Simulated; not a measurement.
# Si5F: one candidate of a structure search, part 2 of 3

Where does this trial cell of Si5F go when cell and atoms are let free?

DFT PBE, scalar-relativistic, plane waves, PAW. Earlier steps stand in the parts before.

## 4. A loose first relaxation

input.yaml reads:

```yaml
crystal:
  lattice:
    - [0.0, 3.34285875, 3.34285875]
    - [3.34285875, 0.0, 3.34285875]
    - [3.34285875, 3.34285875, 0.0]
  atoms:
    - { symbol: Si, position: [0.375, 0.375, 0.875] }
    - { symbol: Si, position: [0.375, 0.875, 0.375] }
    - { symbol: Si, position: [0.875, 0.375, 0.375] }
    - { symbol: Si, position: [0.375, 0.375, 0.375] }
    - { symbol: Si, position: [0.75, 0.75, 0.75] }
    - { symbol: F, position: [0.0, 0.0, 0.0] }
basis:
  ecutwfc: 420
kpoints:
  mp_grid: { grid: [4, 4, 4] }
hamiltonian:
  xc: pbe
scf:
  occupations: { method: gaussian, width: 0.1 }
  lower_state_search: "off"
output:
  forces: true
  stress: true
  eigenvalues: true
relax:
  adjacent_minimum: "off"
  f_tol: 0.04
  max_steps: 70
  cell: { stress_tol: 0.4 }
```

The run is started by

```
$ dft run input.yaml --threads 1 --pin off --max-ram 2560MiB --backend cpu --events-out ev --progress --plain --runs-dir out
```

Log:

```text
Warning: RAYON_NUM_THREADS=1 ignored (pool sized by the plan → 1); use --threads N
Engine: dft, x86_64-unknown-linux-gnu
Pseudopotentials: kind: paw
Pseudopotential: Si, paw, valence charge 4, recommended cutoff 420 eV (normal), Si.paw
Pseudopotential: F, paw, valence charge 7, recommended cutoff 420 eV (normal), F.paw
Functional definition: PBE
  parameter kappa = 0.804
  parameter beta = 0.06672455060314922
  exchange = pbe_x(kappa = kappa, mu = beta*pi^2/3)
  correlation = pbe_c(beta = beta)
Crystal: 6 atoms, lattice volume = 74.711 Å³
Basis set: ecut = 420 eV, 1459 PW (Γ), exchange–correlation on 64×64×64 points (8 copies of the dense FFT grid, shifted against one another)
Bands: 20, of which v1, the nominal top of the filled ones, is band 14 counted from 1 (13 counted from 0)
Symmetry: 24 space group operations
Space group: F-43m (ITA 216), of the structure as read, at distance tolerance 4.2e-5 Å
k-points: 8 of 64 (time reversal used)
Non-local potential: Si, projectors of the file, l = 0: 2, l = 1: 2, l = 2: 2
Non-local potential: F, projectors of the file, l = 0: 2, l = 1: 2, l = 2: 1
PAW form: soft (Blöchl's): semilocal exchange-correlation on the pseudo side does not see the compensation charge
PAW one-centre angular grid: Si, 110 points (default); XC on 64 Gauss nodes
PAW one-centre angular grid: F, 110 points (default); XC on 64 Gauss nodes
Initial density: superposition of atomic densities (neutral atoms: chi_scale 0, normalization atom), corrected by the library's trained network
Initial wavefunctions: pseudopotential atomic-orbital guess
Functional: x = pbe(κ = 0.804, μ = 0.2195149727645171), c = pbe(β = 0.06672455060314922)
SCF iter   1: F=—  HF=-3982.287084 eV  |F-HF|=—  |Δ(HF+E_count)|=         —  Δρ=1.67e-2  dr2=2.59e-1  ethr=1.77e-3  ⟨swp⟩=6.9  Hψ=997  notcnv=0
preconditioner: auto → none  [insulator: Δε(μ)=0.133 eV  Ē_g=8.713 eV  σ=0.100 eV  W_gap=0.62  n_scr=14 (ndim 8)  ℏωp=21.5 eV  f_vac=0.000  D(μ)=1.60/eV (n_scr^D=14)  ε∞_Penn≈7.1]
SCF iter   2: F=—  HF=-3982.227198 eV  |F-HF|=—  |Δ(HF+E_count)|=   5.99e-2  Δρ=3.59e-3  dr2=1.28e-2  ethr=9.60e-4  ⟨swp⟩=2.2  Hψ=305  notcnv=0  defer=7
SCF iter   3: F=—  HF=-3982.222593 eV  |F-HF|=—  |Δ(HF+E_count)|=   4.61e-3  Δρ=1.17e-3  dr2=1.38e-3  ethr=4.75e-5  ⟨swp⟩=2.5  Hψ=243  notcnv=0  defer=7
SCF iter   4: F=—  HF=-3982.222188 eV  |F-HF|=—  |Δ(HF+E_count)|=   4.05e-4  Δρ=3.20e-4  dr2=1.62e-4  ethr=5.11e-6  ⟨swp⟩=2.2  Hψ=231  notcnv=0  defer=7
SCF iter   5: F=—  HF=-3982.222147 eV  |F-HF|=—  |Δ(HF+E_count)|=   4.13e-5  Δρ=8.65e-5  dr2=3.05e-6  ethr=5.98e-7  ⟨swp⟩=2.2  Hψ=252  notcnv=0  defer=7
SCF iter   6: F=—  HF=-3982.222102 eV  |F-HF|=—  |Δ(HF+E_count)|=   4.51e-5  Δρ=1.89e-5  dr2=1.61e-7  ethr=1.13e-8  ⟨swp⟩=2.6  Hψ=251  notcnv=0  defer=7
SCF iter   7: F=-3982.222102 eV  HF=-3982.222102 eV  |F-HF|=3.16e-9  |Δ(HF+E_count)|=   1.59e-8  Δρ=2.98e-6  dr2=4.25e-9  ethr=3.70e-10  ⟨swp⟩=9.2  Hψ=789  notcnv=0
SCF 1 converged in 7 iterations: F = -3982.222102 eV  dr2 = 4.25e-9
relax step   1: F+E_penalty+E_count = -3982.22210157 eV  Δ(F+E_penalty+E_count) = +0.000e0 eV  max|allowed force component| = 1.936e-1 eV/Å  Δτ_max = 0.0000 Å  P = +25.599 GPa  Ω = 74.711 Å³  (7 SCF iters, dr2 threshold 1.00e-7 eV, accepted)
Crystal: 6 atoms, lattice volume = 83.486 Å³
Basis set: ecut = 420 eV, 1639 PW (Γ), exchange–correlation on 64×64×64 points (8 copies of the dense FFT grid, shifted against one another)
Initial density: handed on by an earlier stage of this run
Initial wavefunctions: those handed on with the density
iter 1 solved again at ethr=2.34e-3 eV; its pass at ethr=3.10e-3 eV (dr2=6.32e-1 eV) is discarded
SCF iter   1: F=—  HF=-3983.285219 eV  |F-HF|=—  |Δ(HF+E_count)|=         —  Δρ=2.04e-2  dr2=6.27e-1  ethr=2.34e-3  ⟨swp⟩=1.0  Hψ=1054  notcnv=0
preconditioner: auto → none  [insulator: Δε(μ)=0.126 eV  Ē_g=8.154 eV  σ=0.100 eV  W_gap=0.60  n_scr=14 (ndim 8)  ℏωp=20.3 eV  f_vac=0.000  D(μ)=1.70/eV (n_scr^D=14)  ε∞_Penn≈7.2]
SCF iter   2: F=—  HF=-3983.111527 eV  |F-HF|=—  |Δ(HF+E_count)|=   1.74e-1  Δρ=5.16e-3  dr2=3.12e-2  ethr=2.32e-3  ⟨swp⟩=2.0  Hψ=249  notcnv=0
SCF iter   3: F=—  HF=-3983.097940 eV  |F-HF|=—  |Δ(HF+E_count)|=   1.36e-2  Δρ=1.26e-3  dr2=2.09e-3  ethr=1.15e-4  ⟨swp⟩=2.5  Hψ=327  notcnv=0
SCF iter   4: F=—  HF=-3983.097344 eV  |F-HF|=—  |Δ(HF+E_count)|=   5.96e-4  Δρ=4.62e-4  dr2=2.72e-4  ethr=7.72e-6  ⟨swp⟩=2.4  Hψ=236  notcnv=0
SCF iter   5: F=—  HF=-3983.097267 eV  |F-HF|=—  |Δ(HF+E_count)|=   7.70e-5  Δρ=1.36e-4  dr2=1.49e-5  ethr=1.01e-6  ⟨swp⟩=2.1  Hψ=244  notcnv=0
SCF iter   6: F=—  HF=-3983.097267 eV  |F-HF|=—  |Δ(HF+E_count)|=   1.91e-7  Δρ=4.29e-5  dr2=8.43e-7  ethr=5.51e-8  ⟨swp⟩=2.6  Hψ=265  notcnv=0
SCF iter   7: F=-3983.097268 eV  HF=-3983.097268 eV  |F-HF|=6.77e-9  |Δ(HF+E_count)|=   4.45e-7  Δρ=5.74e-6  dr2=1.56e-8  ethr=2.22e-9  ⟨swp⟩=8.6  Hψ=754  notcnv=0
SCF 2 converged in 7 iterations: F = -3983.097268 eV  dr2 = 1.56e-8
relax step   2: F+E_penalty+E_count = -3983.09726760 eV  Δ(F+E_penalty+E_count) = -8.752e-1 eV  max|allowed force component| = 1.095e-1 eV/Å  Δτ_max = 0.0033 Å  P = +8.063 GPa  Ω = 83.486 Å³  energy of the carried Pulay correction = -9.981e-3 eV  (7 SCF iters, dr2 threshold 6.00e-7 eV, accepted)
Crystal: 6 atoms, lattice volume = 88.250 Å³
Basis set: ecut = 420 eV, 1759 PW (Γ), exchange–correlation on 64×64×64 points (8 copies of the dense FFT grid, shifted against one another)
iter 1 solved again at ethr=5.49e-4 eV; its pass at ethr=3.10e-3 eV (dr2=1.48e-1 eV) is discarded
SCF iter   1: F=—  HF=-3983.274900 eV  |F-HF|=—  |Δ(HF+E_count)|=         —  Δρ=9.83e-3  dr2=1.50e-1  ethr=5.49e-4  ⟨swp⟩=1.0  Hψ=1059  notcnv=0
preconditioner: auto → none  [insulator: Δε(μ)=0.117 eV  Ē_g=7.750 eV  σ=0.100 eV  W_gap=0.58  n_scr=14 (ndim 8)  ℏωp=19.8 eV  f_vac=0.000  D(μ)=2.02/eV (n_scr^D=14)  ε∞_Penn≈7.5]
SCF iter   2: F=—  HF=-3983.237405 eV  |F-HF|=—  |Δ(HF+E_count)|=   3.75e-2  Δρ=2.21e-3  dr2=8.73e-3  ethr=5.49e-4  ⟨swp⟩=2.0  Hψ=223  notcnv=0
SCF iter   3: F=—  HF=-3983.234052 eV  |F-HF|=—  |Δ(HF+E_count)|=   3.35e-3  Δρ=5.99e-4  dr2=6.27e-4  ethr=3.23e-5  ⟨swp⟩=2.2  Hψ=332  notcnv=0
SCF iter   4: F=—  HF=-3983.233891 eV  |F-HF|=—  |Δ(HF+E_count)|=   1.62e-4  Δρ=2.16e-4  dr2=6.93e-5  ethr=2.32e-6  ⟨swp⟩=2.1  Hψ=237  notcnv=0
SCF iter   5: F=—  HF=-3983.233856 eV  |F-HF|=—  |Δ(HF+E_count)|=   3.45e-5  Δρ=6.35e-5  dr2=2.62e-6  ethr=2.57e-7  ⟨swp⟩=2.1  Hψ=246  notcnv=0
SCF iter   6: F=-3983.233857 eV  HF=-3983.233857 eV  |F-HF|=7.61e-8  |Δ(HF+E_count)|=   2.98e-7  Δρ=1.91e-5  dr2=1.93e-7  ethr=2.22e-9  ⟨swp⟩=8.6  Hψ=766  notcnv=0
the search or the solves at the SCF's close seem to have found levels that the self-consistency loop had missed (the run counts 1). By its estimate they hold under 1e-12 electrons; where the run keeps them, the occupations were computed again with them
SCF 3 converged in 6 iterations: F = -3983.233857 eV  dr2 = 1.93e-7
relax step   3: F+E_penalty+E_count = -3983.23385676 eV  Δ(F+E_penalty+E_count) = -1.366e-1 eV  max|allowed force component| = 4.371e-2 eV/Å  Δτ_max = 0.0038 Å  P = +1.602 GPa  Ω = 88.250 Å³  energy of the carried Pulay correction = -1.495e-2 eV  (6 SCF iters, dr2 threshold 6.00e-7 eV, accepted)
Crystal: 6 atoms, lattice volume = 89.526 Å³
Basis set: ecut = 420 eV, 1807 PW (Γ), exchange–correlation on 64×64×64 points (8 copies of the dense FFT grid, shifted against one another)
iter 1 solved again at ethr=3.84e-5 eV; its pass at ethr=3.10e-3 eV (dr2=1.04e-2 eV) is discarded
SCF iter   1: F=—  HF=-3983.242479 eV  |F-HF|=—  |Δ(HF+E_count)|=         —  Δρ=2.52e-3  dr2=9.99e-3  ethr=3.84e-5  ⟨swp⟩=1.0  Hψ=860  notcnv=0
preconditioner: auto → none  [insulator: Δε(μ)=0.099 eV  Ē_g=7.607 eV  σ=0.100 eV  W_gap=0.52  n_scr=14 (ndim 8)  ℏωp=19.6 eV  f_vac=0.000  D(μ)=2.34/eV (n_scr^D=14)  ε∞_Penn≈7.7]
SCF iter   2: F=—  HF=-3983.240119 eV  |F-HF|=—  |Δ(HF+E_count)|=   2.36e-3  Δρ=5.97e-4  dr2=7.66e-4  ethr=3.70e-5  ⟨swp⟩=2.4  Hψ=205  notcnv=0
SCF iter   3: F=—  HF=-3983.239885 eV  |F-HF|=—  |Δ(HF+E_count)|=   2.35e-4  Δρ=1.75e-4  dr2=6.13e-5  ethr=2.84e-6  ⟨swp⟩=2.6  Hψ=254  notcnv=0
SCF iter   4: F=—  HF=-3983.239858 eV  |F-HF|=—  |Δ(HF+E_count)|=   2.65e-5  Δρ=6.28e-5  dr2=4.49e-6  ethr=2.27e-7  ⟨swp⟩=2.0  Hψ=238  notcnv=0
iter 5 did not close the SCF: its close was put off for the readings that it lacked (scf_convergence_deferred on its scf_iter line)
SCF iter   5: F=-3983.239857 eV  HF=-3983.239857 eV  |F-HF|=3.21e-9  |Δ(HF+E_count)|=   1.02e-6  Δρ=1.54e-5  dr2=1.34e-7  ethr=1.66e-8  ⟨swp⟩=2.2  Hψ=258  notcnv=0
SCF iter   6: F=-3983.239857 eV  HF=-3983.239857 eV  |F-HF|=5.02e-9  |Δ(HF+E_count)|=   2.62e-8  Δρ=4.32e-6  dr2=9.70e-9  ethr=4.95e-10  ⟨swp⟩=2.2  Hψ=531  notcnv=0
SCF 4 converged in 6 iterations: F = -3983.239857 eV  dr2 = 9.70e-9
relax step   4: F+E_penalty+E_count = -3983.23985701 eV  Δ(F+E_penalty+E_count) = -6.000e-3 eV  max|allowed force component| = 1.550e-2 eV/Å  Δτ_max = 0.0018 Å  P = +0.144 GPa  Ω = 89.526 Å³  energy of the carried Pulay correction = -1.624e-2 eV  (6 SCF iters, dr2 threshold 6.00e-7 eV, accepted)
Basis set: ecut = 420 eV, 1807 PW (Γ), exchange–correlation on 72×72×72 points (8 copies of the dense FFT grid, shifted against one another)
Initial wavefunctions: pseudopotential atomic-orbital guess (no wavefunctions were taken with the density)
iter 1 solved again at ethr=3.89e-6 eV; its pass at ethr=3.10e-3 eV (dr2=1.05e-3 eV) is discarded
SCF iter   1: F=—  HF=-3983.290256 eV  |F-HF|=—  |Δ(HF+E_count)|=         —  Δρ=1.84e-3  dr2=5.39e-4  ethr=3.89e-6  ⟨swp⟩=2.2  Hψ=1301  notcnv=0
preconditioner: auto → Kerker (q_TF=auto, 2.234 Å⁻¹)  [metal: Δε(μ)=0.092 eV  Ē_g=7.587 eV  σ=0.100 eV  W_gap=0.49  n_scr=14 (ndim 8)  ℏωp=19.6 eV  f_vac=0.000  D(μ)=2.43/eV (n_scr^D=14)]
SCF iter   2: F=—  HF=-3983.290539 eV  |F-HF|=—  |Δ(HF+E_count)|=   2.83e-4  Δρ=7.52e-4  dr2=6.56e-5  ethr=2.00e-6  ⟨swp⟩=2.0  Hψ=258  notcnv=0
SCF iter   3: F=—  HF=-3983.290686 eV  |F-HF|=—  |Δ(HF+E_count)|=   1.47e-4  Δρ=1.81e-4  dr2=7.64e-6  ethr=2.43e-7  ⟨swp⟩=2.0  Hψ=260  notcnv=0
SCF iter   4: F=—  HF=-3983.290697 eV  |F-HF|=—  |Δ(HF+E_count)|=   1.15e-5  Δρ=4.52e-6  dr2=2.02e-8  ethr=2.83e-8  ⟨swp⟩=2.2  Hψ=215  notcnv=0
SCF iter   5: F=—  HF=-3983.290708 eV  |F-HF|=—  |Δ(HF+E_count)|=   1.10e-5  Δρ=1.12e-6  dr2=2.83e-9  ethr=7.50e-11  ⟨swp⟩=2.0  Hψ=263  notcnv=0
SCF iter   6: F=-3983.290708 eV  HF=-3983.290708 eV  |F-HF|=4.00e-11  |Δ(HF+E_count)|=  6.18e-10  Δρ=2.81e-7  dr2=1.03e-10  ethr=1.05e-11  ⟨swp⟩=3.9  Hψ=642  notcnv=0
SCF 5 converged in 6 iterations: F = -3983.290708 eV  dr2 = 1.03e-10
relax step   5: F+E_penalty+E_count = -3983.29070825 eV  Δ(F+E_penalty+E_count) = -5.085e-2 eV  max|allowed force component| = 1.555e-2 eV/Å  Δτ_max = 0.0000 Å  P = +1.017 GPa  Ω = 89.526 Å³  stress off target by 1.02e0 GPa  SCF on the basis re-selected at this cell (its energy is not comparable with the rows above)  (6 SCF iters)
basis re-selected at this cell: Δ(F+E_penalty+E_count) = -5.085e-2 eV, ΔP = +0.873 GPa vs the last step (what re-selecting the basis moved, of the pressure what is left beyond the Pulay correction that the steps carried, after the strain that the cell walked since its last selection, with what the two solves' SCF thresholds leave and, on support functions, any second-order correction that the steps lacked; it is no measure of the basis error at this ecutwfc). The dense FFT grid was sized anew with the basis: this SCF ran on 36×36×36 points, the steps before it on 32×32×32, so part of this shift can come from that change (see relax.cell in the input reference). This SCF's stress stands 1.02e0 GPa from its target on what of the cell is left free (relax.cell.stress_tol is 4.00e-1 GPa) and its largest allowed force component is 1.56e-2 eV/Å (relax.f_tol is 4.00e-2 eV/Å): not within both, so this SCF does not close the relaxation
Crystal: 6 atoms, lattice volume = 90.473 Å³
iter 1 solved again at ethr=1.90e-5 eV; its pass at ethr=3.10e-3 eV (dr2=5.13e-3 eV) is discarded
SCF iter   1: F=—  HF=-3983.294347 eV  |F-HF|=—  |Δ(HF+E_count)|=         —  Δρ=1.91e-3  dr2=5.48e-3  ethr=1.90e-5  ⟨swp⟩=1.1  Hψ=838  notcnv=0
preconditioner: auto → Kerker (q_TF=auto, 2.230 Å⁻¹)  [metal: Δε(μ)=0.095 eV  Ē_g=7.545 eV  σ=0.100 eV  W_gap=0.50  n_scr=14 (ndim 8)  ℏωp=19.5 eV  f_vac=0.000  D(μ)=2.46/eV (n_scr^D=14)]
SCF iter   2: F=—  HF=-3983.293337 eV  |F-HF|=—  |Δ(HF+E_count)|=   1.01e-3  Δρ=1.24e-3  dr2=9.56e-4  ethr=1.90e-5  ⟨swp⟩=2.0  Hψ=251  notcnv=0
SCF iter   3: F=—  HF=-3983.293125 eV  |F-HF|=—  |Δ(HF+E_count)|=   2.12e-4  Δρ=4.09e-4  dr2=4.65e-4  ethr=3.54e-6  ⟨swp⟩=2.0  Hψ=254  notcnv=0
SCF iter   4: F=—  HF=-3983.293000 eV  |F-HF|=—  |Δ(HF+E_count)|=   1.25e-4  Δρ=1.95e-4  dr2=1.04e-4  ethr=1.72e-6  ⟨swp⟩=1.0  Hψ=160  notcnv=0
SCF iter   5: F=—  HF=-3983.292967 eV  |F-HF|=—  |Δ(HF+E_count)|=   3.34e-5  Δρ=3.98e-5  dr2=4.21e-6  ethr=3.84e-7  ⟨swp⟩=2.8  Hψ=274  notcnv=0
SCF iter   6: F=-3983.292966 eV  HF=-3983.292966 eV  |F-HF|=9.15e-8  |Δ(HF+E_count)|=   1.11e-6  Δρ=7.51e-6  dr2=1.21e-7  ethr=2.22e-9  ⟨swp⟩=4.0  Hψ=791  notcnv=0
SCF 6 converged in 6 iterations: F = -3983.292966 eV  dr2 = 1.21e-7
relax step   6: F+E_penalty+E_count = -3983.29296558 eV  Δ(F+E_penalty+E_count) = -2.257e-3 eV  max|allowed force component| = 8.831e-4 eV/Å  Δτ_max = 0.0012 Å  P = +0.076 GPa  Ω = 90.473 Å³  energy of the carried Pulay correction = -1.009e-3 eV  (6 SCF iters, dr2 threshold 6.00e-7 eV, accepted)
iter 1 solved again at ethr=8.61e-7 eV; its pass at ethr=3.10e-3 eV (dr2=2.33e-4 eV) is discarded
SCF iter   1: F=—  HF=-3983.294148 eV  |F-HF|=—  |Δ(HF+E_count)|=         —  Δρ=6.59e-5  dr2=7.19e-7  ethr=8.61e-7  ⟨swp⟩=2.8  Hψ=1331  notcnv=0
preconditioner: auto → Kerker (q_TF=auto, 2.230 Å⁻¹)  [metal: Δε(μ)=0.089 eV  Ē_g=7.529 eV  σ=0.100 eV  W_gap=0.47  n_scr=14 (ndim 8)  ℏωp=19.5 eV  f_vac=0.000  D(μ)=2.54/eV (n_scr^D=14)]
SCF iter   2: F=—  HF=-3983.294147 eV  |F-HF|=—  |Δ(HF+E_count)|=   1.08e-6  Δρ=2.90e-5  dr2=1.23e-7  ethr=2.66e-9  ⟨swp⟩=2.0  Hψ=265  notcnv=0
SCF iter   3: F=—  HF=-3983.294148 eV  |F-HF|=—  |Δ(HF+E_count)|=   3.61e-7  Δρ=6.08e-6  dr2=1.32e-8  ethr=4.56e-10  ⟨swp⟩=2.4  Hψ=237  notcnv=0
iter 4 did not close the SCF: its close was put off for the readings that it lacked (scf_convergence_deferred on its scf_iter line)
SCF iter   4: F=-3983.294148 eV  HF=-3983.294148 eV  |F-HF|=9.09e-10  |Δ(HF+E_count)|=   1.11e-8  Δρ=8.32e-7  dr2=1.68e-9  ethr=4.88e-11  ⟨swp⟩=2.0  Hψ=270  notcnv=0
iter 5 did not close the SCF: its close was put off for the readings that it lacked (scf_convergence_deferred on its scf_iter line)
SCF iter   5: F=-3983.294148 eV  HF=-3983.294148 eV  |F-HF|=1.18e-11  |Δ(HF+E_count)|=  2.62e-10  Δρ=1.18e-7  dr2=2.20e-11  ethr=6.24e-12  ⟨swp⟩=2.8  Hψ=276  notcnv=0
SCF iter   6: F=-3983.294148 eV  HF=-3983.294148 eV  |F-HF|=4.55e-13  |Δ(HF+E_count)|=  5.00e-12  Δρ=2.71e-8  dr2=4.59e-13  ethr=1.00e-12  ⟨swp⟩=3.1  Hψ=496  notcnv=0
SCF 7 converged in 6 iterations: F = -3983.294148 eV  dr2 = 4.59e-13
relax step   7: F+E_penalty+E_count = -3983.29414768 eV  Δ(F+E_penalty+E_count) = -1.182e-3 eV  max|allowed force component| = 9.485e-4 eV/Å  Δτ_max = 0.0000 Å  P = +0.081 GPa  Ω = 90.473 Å³  stress off target by 8.14e-2 GPa  SCF on the basis re-selected at this cell (its energy is not comparable with the rows above)  (6 SCF iters)
basis re-selected at this cell: Δ(F+E_penalty+E_count) = -1.182e-3 eV, ΔP = +0.005 GPa vs the last step (what re-selecting the basis moved, of the pressure what is left beyond the Pulay correction that the steps carried, after the strain that the cell walked since its last selection, with what the two solves' SCF thresholds leave and, on support functions, any second-order correction that the steps lacked; it is no measure of the basis error at this ecutwfc). This SCF's stress stands 8.14e-2 GPa from its target on what of the cell is left free (relax.cell.stress_tol is 4.00e-1 GPa) and its largest allowed force component is 9.49e-4 eV/Å (relax.f_tol is 4.00e-2 eV/Å): within both
SCF converged after 6 iterations
Free energy (F): -3983.294148 eV
Harris-Foulkes:  -3983.294148 eV  (|F-HF|=4.55e-13)
Internal energy: -3983.281464 eV  (E = F + TS)
E sigma→0 (E₀):  -3983.287806 eV
Entropy (-TS):   -0.012684 eV (-2.114 meV/atom)
Fermi energy:    8.422707 eV
--- Per-component energies (eV) ---
  E_band       = 57.145028
  E_kinetic    = 404.548625
  E_local      = -702.758397  (includes V_loc(G=0)·N_el)
  E_nonlocal   = 201.648342
  E_hartree    = 282.601998
  E_xc         = -356.478559
  E_vxc        = -336.760681  (∫ρ·V_xc dr)
  E_paw        = -2760.605311  (= ΣΔE_a)
  E_vpaw       = -74.738951  (= ΣTr[D̂ρ^β])
  E_aug_tail   = 0.002082  (compensation charges beyond the density's cutoff)
  E_ewald      = -1052.240243
  E_smearing   = -0.012684  (= −TS)
  E_closure    = -0.000000  (closes the sum)
  Σ components = -3983.294148   (vs F -3983.294148, Δ=0.00e0)
--- Forces (eV/Å), atoms counted from 1 ---
  atom   1  Si    -0.00094851    -0.00094851     0.00094851
  atom   2  Si    -0.00094851     0.00094851    -0.00094851
  atom   3  Si     0.00094851    -0.00094851    -0.00094851
  atom   4  Si     0.00094851     0.00094851     0.00094851
  atom   5  Si     0.00000000    -0.00000000    -0.00000000
  atom   6  F      0.00000000    -0.00000000    -0.00000000
  max |Σ_I F_I| component: 2.11e-16 eV/Å
--- Stress (GPa, compression-positive) ---
        0.081434      -0.000000      -0.000000
       -0.000000       0.081434      -0.000000
       -0.000000       0.000000       0.081434
  P = ⅓ Tr σ = 0.0814 GPa (0.814 kbar)
--- Band table (eV; the first three rows and the last of 8) ---
  k-point 0: bands = ["-13.1980", "-4.8814", "1.0431", "2.9724", "3.3092", "3.3092", "3.3092", "3.4842", "3.4842", "3.4842", "5.1615", "5.1615", "5.1615", "6.7610", "6.7610", "10.0211", "10.0211", "10.0211", "13.9809", "16.7558"]
  k-point 1: bands = ["-13.1893", "-4.4993", "-0.5401", "1.4406", "2.5518", "2.5518", "3.7401", "3.9648", "3.9648", "5.1150", "5.1150", "5.7498", "7.2959", "7.7111", "7.7111", "8.9103", "10.8349", "10.8349", "13.3740", "13.3740"]
  k-point 2: bands = ["-13.1806", "-3.8039", "-2.0705", "0.9792", "2.3546", "2.3546", "3.3863", "3.3863", "5.1733", "5.3087", "6.1724", "6.1724", "8.3812", "8.4704", "8.4704", "10.2689", "10.2689", "11.2112", "12.5916", "13.7071"]
  k-point 7: bands = ["-13.1755", "-2.7054", "-2.6638", "-1.0023", "1.1242", "3.6702", "3.7025", "3.7330", "5.7061", "5.7925", "6.7179", "6.9711", "8.5537", "8.7224", "9.0936", "10.1126", "10.2487", "11.6960", "12.7573", "12.9552"]
--- Relaxed structure (5 steps of the walk, 5 accepted, 2 SCFs on fresh bases) ---
  F+E_penalty+E_count = -3983.29414768 eV   max|allowed force component| = 9.485e-4 eV/Å   (the final SCF, on the basis selected at the relaxed cell)
  cell:  # Å, volume = 90.4735 Å³
    - [1.5750100809462115e-33, 3.5631196029872823, 3.5631196029872823]
    - [3.5631196029872823, -5.556233762795515e-33, 3.5631196029872823]
    - [3.5631196029872823, 3.5631196029872823, -3.8747607839688416e-33]
  atoms:
    - { symbol: Si, position: [0.3741274641197745, 0.3741274641197745, 0.8776176076406772] }
    - { symbol: Si, position: [0.3741274641197745, 0.8776176076406772, 0.3741274641197746] }
    - { symbol: Si, position: [0.8776176076406772, 0.3741274641197745, 0.3741274641197746] }
    - { symbol: Si, position: [0.3741274641197745, 0.3741274641197745, 0.3741274641197745] }
    - { symbol: Si, position: [0.7500000000000001, 0.7500000000000001, 0.7500000000000001] }
    - { symbol: F, position: [3.243338272924954e-20, 1.0811127576407343e-20, -2.1622255152833693e-20] }
```

It took 7.4 s on 1 thread of Intel Xeon Platinum 8488C (Sapphire Rapids), shared host; peak memory 0.38 GiB.

Relaxation path:

| step | energy from step 1 (eV/cell) | largest force component (eV/Å) | pressure (GPa) | volume (Å³) |
| --- | --- | --- | --- | --- |
| 1 | 0.0000 | 0.1936 | 25.60 | 74.71 |
| 2 | -0.8752 | 0.1095 | 8.06 | 83.49 |
| 3 | -1.0118 | 0.0437 | 1.60 | 88.25 |
| 4 | -1.0178 | 0.0155 | 0.14 | 89.53 |
| 5 | -1.0686 | 0.0156 | 1.02 | 89.53 |
| 6 | -1.0709 | 0.0009 | 0.08 | 90.47 |
| 7 | -1.0720 | 0.0009 | 0.08 | 90.47 |

Step 1 is the start. Steps 5, 7 each repeat the geometry before them on a plane-wave basis chosen anew, so the energy can jump there without any move.

Lengths and angles in the start's conventional setting:

|  | before | after | change |
| --- | --- | --- | --- |
| a (Å) | 6.686 | 7.126 | +6.6 % |
| b (Å) | 6.686 | 7.126 | +6.6 % |
| c (Å) | 6.686 | 7.126 | +6.6 % |
| volume (Å³/atom) | 12.45 | 15.08 | +21.1 % |
| shortest distance (Å) | 2.364 | 2.502 | +5.8 % |
| space group (0.01 Å) | F-43m | F-43m | same |

Forces and stress were held to the start's 24 operations: a distortion of lower symmetry was not tested.

[end of part 2 of 3]
